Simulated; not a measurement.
**GdRh2Si2 (I4/mmm): magnetic orders compared**

Method: DFT PBE+U (U_eff = 6 eV on Gd 4f), scalar-relativistic, plane waves, PAW.

### Step 1. The system as given

The structure is tetragonal, space group I4/mmm (No. 139). The conventional cell has a = 4.076 Å, b = 4.076 Å, c = 10.063 Å, α = 90.00°, β = 90.00°, γ = 90.00°. Gd (site symmetry 4/mmm) has 8 Si at 3.14 Å and 8 Rh at 3.24 Å as nearest neighbours. Around Si (site symmetry 4mm) lie 4 Rh at 2.41 Å and 1 Si at 2.48 Å and 4 Gd at 3.14 Å. Rh (site symmetry -4m2) is surrounded by 4 Si at 2.41 Å.

Structure file:

```xyz
5
Lattice="-2.0382 2.0382 5.0313 2.0382 -2.0382 5.0313 2.0382 2.0382 -5.0313" Properties=species:S:1:pos:R:3 pbc="T T T"
Gd    0.0000    0.0000    0.0000
Si    0.0000    0.0000    6.2690
Si    0.0000    0.0000    3.7936
Rh    0.0000    2.0382    2.5156
Rh    2.0382    0.0000    2.5156
```

This cell comes from an earlier session at PBE+U (U_eff = 6 eV on Gd 4f): 16.721 Å³/atom at 0.00 GPa, on a 6×6×6 mesh.

### Step 2. Ferromagnetic, larger cell

Input file input.yaml:

```yaml
crystal:
  lattice:
    - [4.076347299, 0.0, 0.0]
    - [0.0, 4.076347299, 0.0]
    - [0.0, 0.0, 10.0625881512]
  atoms:
    - { symbol: Gd, position: [0.0, 0.0, 0.0], spin: 7.0 }
    - { symbol: Si, position: [0.0, 0.0, 0.6230003672] }
    - { symbol: Si, position: [0.0, 0.0, 0.3769996328] }
    - { symbol: Rh, position: [0.0, 0.5, 0.25] }
    - { symbol: Rh, position: [0.5, 0.0, 0.25] }
    - { symbol: Gd, position: [0.5, 0.5, 0.5], spin: 7.0 }
    - { symbol: Si, position: [0.5, 0.5, 1.1230003672] }
    - { symbol: Si, position: [0.5, 0.5, 0.8769996328] }
    - { symbol: Rh, position: [0.5, 1.0, 0.75] }
    - { symbol: Rh, position: [1.0, 0.5, 0.75] }
basis:
  ecutwfc: 300
  ecutrho_ratio: 4
kpoints:
  mp_grid: { grid: [4, 4, 2] }
hamiltonian:
  xc: pbe
  hubbard: { sites: [{ species: Gd, l: f, u_eff: 6.0 }] }
scf:
  occupations: { method: gaussian, width: 0.05 }
output:
  forces: true
  stress: true
  eigenvalues: true
  populations: true
  hubbard: { sites: [{ species: Gd, l: f }] }
magnetization:
  spin_polarized: true
```

Run with:

```sh
dft run input.yaml --threads 4 --pin off --max-ram 10240MiB --backend cpu --events-out ev --progress --plain --runs-dir out
```

**Question.** How long does this run take on 4 threads of AMD EPYC 7B13 (Zen 3), shared host, and how much memory does it need?

About 6.4 s, with a peak of 0.74 GiB.
